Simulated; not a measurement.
# Si63BC64 defect cell: relaxing the atoms and single point, part 3 of 4

The task, for Si63BC64 defect cell: 3 runs in a chain (relaxing the atoms and single point).

DFT PBE, scalar-relativistic, plane waves, PAW, and further levels as typed in the inputs.

**3. Relaxing the atoms: HSE06**

It takes the final geometry of step 2.

The input, input.yaml:

```yaml
crystal:
  lattice:
    - [12.3160000001, 0.0, 0.0]
    - [-6.1580000001, 10.6659688731, 0.0]
    - [0.0, 0.0, 10.082]
  atoms:
    - { symbol: B, position: [0.0, 0.0, -0.0009905656] }
    - { symbol: Si, position: [0.0001801957, 0.2460631731, -0.0006699676] }
    - { symbol: Si, position: [0.0001596562, 0.5000798281, -0.0003529304] }
    - { symbol: Si, position: [0.0001801957, 0.7541170226, -0.0006699676] }
    - { symbol: Si, position: [0.2458829774, -0.0001801957, -0.0006699676] }
    - { symbol: Si, position: [0.2458829774, 0.2460631731, -0.0006699676] }
    - { symbol: Si, position: [0.2496872379, 0.4993744758, -0.0004274429] }
    - { symbol: Si, position: [0.2496872379, 0.7503127621, -0.0004274429] }
    - { symbol: Si, position: [0.4999201719, -0.0001596562, -0.0003529304] }
    - { symbol: Si, position: [0.4993893318, 0.2496946659, -0.0004322165] }
    - { symbol: Si, position: [0.4999201719, 0.5000798281, -0.0003529304] }
    - { symbol: Si, position: [0.5006255242, 0.7503127621, -0.0004274429] }
    - { symbol: Si, position: [0.7539368269, -0.0001801957, -0.0006699676] }
    - { symbol: Si, position: [0.7503053341, 0.2496946659, -0.0004322165] }
    - { symbol: Si, position: [0.7503053341, 0.5006106682, -0.0004322165] }
    - { symbol: Si, position: [0.7539368269, 0.7541170226, -0.0006699676] }
    - { symbol: C, position: [0.0, 0.0, 0.1757107315] }
    - { symbol: C, position: [-0.000165713, 0.2498630299, 0.188016171] }
    - { symbol: C, position: [0.0001258348, 0.5000629174, 0.1882945118] }
    - { symbol: C, position: [-0.000165713, 0.749971257, 0.188016171] }
    - { symbol: C, position: [0.250028743, 0.000165713, 0.188016171] }
    - { symbol: C, position: [0.250028743, 0.2498630299, 0.188016171] }
    - { symbol: C, position: [0.2499716319, 0.4999432638, 0.1882127615] }
    - { symbol: C, position: [0.2499716319, 0.7500283681, 0.1882127615] }
    - { symbol: C, position: [0.4999370826, -0.0001258348, 0.1882945118] }
    - { symbol: C, position: [0.4999436555, 0.2499718278, 0.1881672006] }
    - { symbol: C, position: [0.4999370826, 0.5000629174, 0.1882945118] }
    - { symbol: C, position: [0.5000567362, 0.7500283681, 0.1882127615] }
    - { symbol: C, position: [0.7501369701, 0.000165713, 0.188016171] }
    - { symbol: C, position: [0.7500281722, 0.2499718278, 0.1881672006] }
    - { symbol: C, position: [0.7500281722, 0.5000563445, 0.1881672006] }
    - { symbol: C, position: [0.7501369701, 0.749971257, 0.188016171] }
    - { symbol: Si, position: [0.0817025093, 0.1634050187, 0.2460048262] }
    - { symbol: Si, position: [0.0830923784, 0.4159896324, 0.2497837939] }
    - { symbol: Si, position: [0.0830923784, 0.6671027459, 0.2497837939] }
    - { symbol: Si, position: [0.0817025093, 0.9182974907, 0.2460048262] }
    - { symbol: Si, position: [0.3328281007, 0.1664140503, 0.2497325544] }
    - { symbol: Si, position: [0.3328972541, 0.4159896324, 0.2497837939] }
    - { symbol: Si, position: [0.3333333333, 0.6666666667, 0.2499389474] }
    - { symbol: Si, position: [0.3328972541, 0.9169076216, 0.2497837939] }
    - { symbol: Si, position: [0.5833084516, 0.1666169032, 0.2498075542] }
    - { symbol: Si, position: [0.5833084516, 0.4166915484, 0.2498075542] }
    - { symbol: Si, position: [0.5840103676, 0.6671027459, 0.2497837939] }
    - { symbol: Si, position: [0.5840103676, 0.9169076216, 0.2497837939] }
    - { symbol: Si, position: [0.8335859497, 0.1664140503, 0.2497325544] }
    - { symbol: Si, position: [0.8333830968, 0.4166915484, 0.2498075542] }
    - { symbol: Si, position: [0.8335859497, 0.6671718993, 0.2497325544] }
    - { symbol: Si, position: [0.8365949813, 0.9182974907, 0.2460048262] }
    - { symbol: C, position: [0.0829442371, 0.1658884742, 0.4351862448] }
    - { symbol: C, position: [0.0833850397, 0.4164960568, 0.4373483126] }
    - { symbol: C, position: [0.0833850397, 0.6668889829, 0.4373483126] }
    - { symbol: C, position: [0.0829442371, 0.9170557629, 0.4351862448] }
    - { symbol: C, position: [0.3332639611, 0.1666319805, 0.4372057947] }
    - { symbol: C, position: [0.3331110171, 0.4164960568, 0.4373483126] }
    - { symbol: C, position: [0.3333333333, 0.6666666667, 0.4373241154] }
    - { symbol: C, position: [0.3331110171, 0.9166149603, 0.4373483126] }
    - { symbol: C, position: [0.5833156417, 0.1666312835, 0.4371625328] }
    - { symbol: C, position: [0.5833156417, 0.4166843583, 0.4371625328] }
    - { symbol: C, position: [0.5835039432, 0.6668889829, 0.4373483126] }
    - { symbol: C, position: [0.5835039432, 0.9166149603, 0.4373483126] }
    - { symbol: C, position: [0.8333680195, 0.1666319805, 0.4372057947] }
    - { symbol: C, position: [0.8333687165, 0.4166843583, 0.4371625328] }
    - { symbol: C, position: [0.8333680195, 0.6667360389, 0.4372057947] }
    - { symbol: C, position: [0.8341115258, 0.9170557629, 0.4351862448] }
    - { symbol: Si, position: [0.1659431621, 0.082971581, 0.4994836093] }
    - { symbol: Si, position: [0.1659466781, 0.3318933562, 0.4997960366] }
    - { symbol: Si, position: [0.166540502, 0.583270251, 0.4999026294] }
    - { symbol: Si, position: [0.1659466781, 0.8340533219, 0.4997960366] }
    - { symbol: Si, position: [0.416475384, 0.0833238167, 0.4997568168] }
    - { symbol: Si, position: [0.416475384, 0.3331515673, 0.4997568168] }
    - { symbol: Si, position: [0.416729749, 0.583270251, 0.4999026294] }
    - { symbol: Si, position: [0.416729749, 0.833459498, 0.4999026294] }
    - { symbol: Si, position: [0.6668484327, 0.0833238167, 0.4997568168] }
    - { symbol: Si, position: [0.6666666667, 0.3333333333, 0.4996864784] }
    - { symbol: Si, position: [0.6668484327, 0.583524616, 0.4997568168] }
    - { symbol: Si, position: [0.6681066438, 0.8340533219, 0.4997960366] }
    - { symbol: Si, position: [0.917028419, 0.082971581, 0.4994836093] }
    - { symbol: Si, position: [0.9166761833, 0.3331515673, 0.4997568168] }
    - { symbol: Si, position: [0.9166761833, 0.583524616, 0.4997568168] }
    - { symbol: Si, position: [0.917028419, 0.8340568379, 0.4994836093] }
    - { symbol: C, position: [0.1664314584, 0.0832157292, 0.6878516015] }
    - { symbol: C, position: [0.1659326478, 0.3318652957, 0.6891031465] }
    - { symbol: C, position: [0.1665272597, 0.5832636299, 0.6884575909] }
    - { symbol: C, position: [0.1659326478, 0.8340673522, 0.6891031465] }
    - { symbol: C, position: [0.4166659187, 0.0833666162, 0.6881489064] }
    - { symbol: C, position: [0.4166659187, 0.3332993025, 0.6881489064] }
    - { symbol: C, position: [0.4167363701, 0.5832636299, 0.6884575909] }
    - { symbol: C, position: [0.4167363701, 0.8334727403, 0.6884575909] }
    - { symbol: C, position: [0.6667006975, 0.0833666162, 0.6881489064] }
    - { symbol: C, position: [0.6666666667, 0.3333333333, 0.6881909957] }
    - { symbol: C, position: [0.6667006975, 0.5833340813, 0.6881489064] }
    - { symbol: C, position: [0.6681347043, 0.8340673522, 0.6891031465] }
    - { symbol: C, position: [0.9167842708, 0.0832157292, 0.6878516015] }
    - { symbol: C, position: [0.9166333838, 0.3332993025, 0.6881489064] }
    - { symbol: C, position: [0.9166333838, 0.5833340813, 0.6881489064] }
    - { symbol: C, position: [0.9167842708, 0.8335685416, 0.6878516015] }
    - { symbol: Si, position: [0.0821346544, 0.1642693088, 0.7545126118] }
    - { symbol: Si, position: [0.0833499345, 0.4160815597, 0.7504142339] }
    - { symbol: Si, position: [0.0833499345, 0.6672683748, 0.7504142339] }
    - { symbol: Si, position: [0.0821346544, 0.9178653456, 0.7545126118] }
    - { symbol: Si, position: [0.3326640533, 0.1663320267, 0.7501319035] }
    - { symbol: Si, position: [0.3327316252, 0.4160815597, 0.7504142339] }
    - { symbol: Si, position: [0.3333333333, 0.6666666667, 0.7502774266] }
    - { symbol: Si, position: [0.3327316252, 0.9166500655, 0.7504142339] }
    - { symbol: Si, position: [0.5832572982, 0.1665145963, 0.7501173454] }
    - { symbol: Si, position: [0.5832572982, 0.4167427018, 0.7501173454] }
    - { symbol: Si, position: [0.5839184403, 0.6672683748, 0.7504142339] }
    - { symbol: Si, position: [0.5839184403, 0.9166500655, 0.7504142339] }
    - { symbol: Si, position: [0.8336679733, 0.1663320267, 0.7501319035] }
    - { symbol: Si, position: [0.8334854037, 0.4167427018, 0.7501173454] }
    - { symbol: Si, position: [0.8336679733, 0.6673359467, 0.7501319035] }
    - { symbol: Si, position: [0.8357306912, 0.9178653456, 0.7545126118] }
    - { symbol: C, position: [0.0778019144, 0.1556038287, 0.9414207222] }
    - { symbol: C, position: [0.0830502647, 0.4153508323, 0.9374679526] }
    - { symbol: C, position: [0.0830502647, 0.6676994324, 0.9374679526] }
    - { symbol: C, position: [0.0778019144, 0.9221980856, 0.9414207222] }
    - { symbol: C, position: [0.3333241419, 0.1666620709, 0.9369836797] }
    - { symbol: C, position: [0.3323005676, 0.4153508323, 0.9374679526] }
    - { symbol: C, position: [0.3333333333, 0.6666666667, 0.9374983787] }
    - { symbol: C, position: [0.3323005676, 0.9169497353, 0.9374679526] }
    - { symbol: C, position: [0.583350068, 0.1667001359, 0.9372664567] }
    - { symbol: C, position: [0.583350068, 0.416649932, 0.9372664567] }
    - { symbol: C, position: [0.5846491677, 0.6676994324, 0.9374679526] }
    - { symbol: C, position: [0.5846491677, 0.9169497353, 0.9374679526] }
    - { symbol: C, position: [0.8333379291, 0.1666620709, 0.9369836797] }
    - { symbol: C, position: [0.8332998641, 0.416649932, 0.9372664567] }
    - { symbol: C, position: [0.8333379291, 0.6666758581, 0.9369836797] }
    - { symbol: C, position: [0.8443961713, 0.9221980856, 0.9414207222] }
total_charge: -1
scf:
  occupations: { method: fixed }
output:
  forces: true
  stress: false
  eigenvalues: true
  efg: {}
  charged_corrections: { epsilon: 10.0 }
hamiltonian:
  xc: hse06
  pseudopotentials: { kind: paw, paw: { folder: soft_1 } }
kpoints:
  mp_grid: { grid: [1, 1, 1] }
basis:
  ecutwfc: 450
relax:
  f_tol: 0.03
  max_steps: 40
```

Run with:

```
$ dft run input.yaml --threads 8 --pin off --max-ram 22528MiB --backend cpu --events-out ev --progress --plain --runs-dir out
```

What it wrote, cut to the lines that bear on the results:

```text
Warning: RAYON_NUM_THREADS=8 ignored (pool sized by the plan → 8); use --threads N
[...]
Pseudopotentials: kind: paw
Pseudopotential: B, paw, valence charge 3, recommended cutoff 420 eV (normal), <dir>
Pseudopotential: Si, paw, valence charge 4, recommended cutoff 420 eV (normal), <dir>
Pseudopotential: C, paw, valence charge 4, recommended cutoff 420 eV (normal), <dir>
Functional definition: HSE06
[...]
    - { symbol: C, position: [0.5845977130369946, 0.6676537767432171, 0.9374825005553955] }
    - { symbol: C, position: [0.5845977130369946, 0.9169439362937775, 0.9374825005553955] }
    - { symbol: C, position: [0.833334244114144, 0.16666575588585603, 0.9370126668736638] }
    - { symbol: C, position: [0.833294471185607, 0.4166472355928036, 0.9372868260296582] }
    - { symbol: C, position: [0.833334244114144, 0.6666684882282881, 0.9370126668736638] }
    - { symbol: C, position: [0.8437961050540291, 0.9218980525270147, 0.9411752038048358] }
```

Wall time 3.1 min (8 threads of Intel Xeon 6975P-C (Granite Rapids), shared host); peak memory 4.9 GiB.

Step by step:

| step | energy from step 1 (eV/cell) | largest force component (eV/Å) |
| --- | --- | --- |
| 1 | 0.0000 | 0.1548 |
| 2 | -0.0020 | 0.0597 |
| 3 | -0.0024 | 0.0074 |

Step 1 is the start.

(Continued in part 4 of 4.)
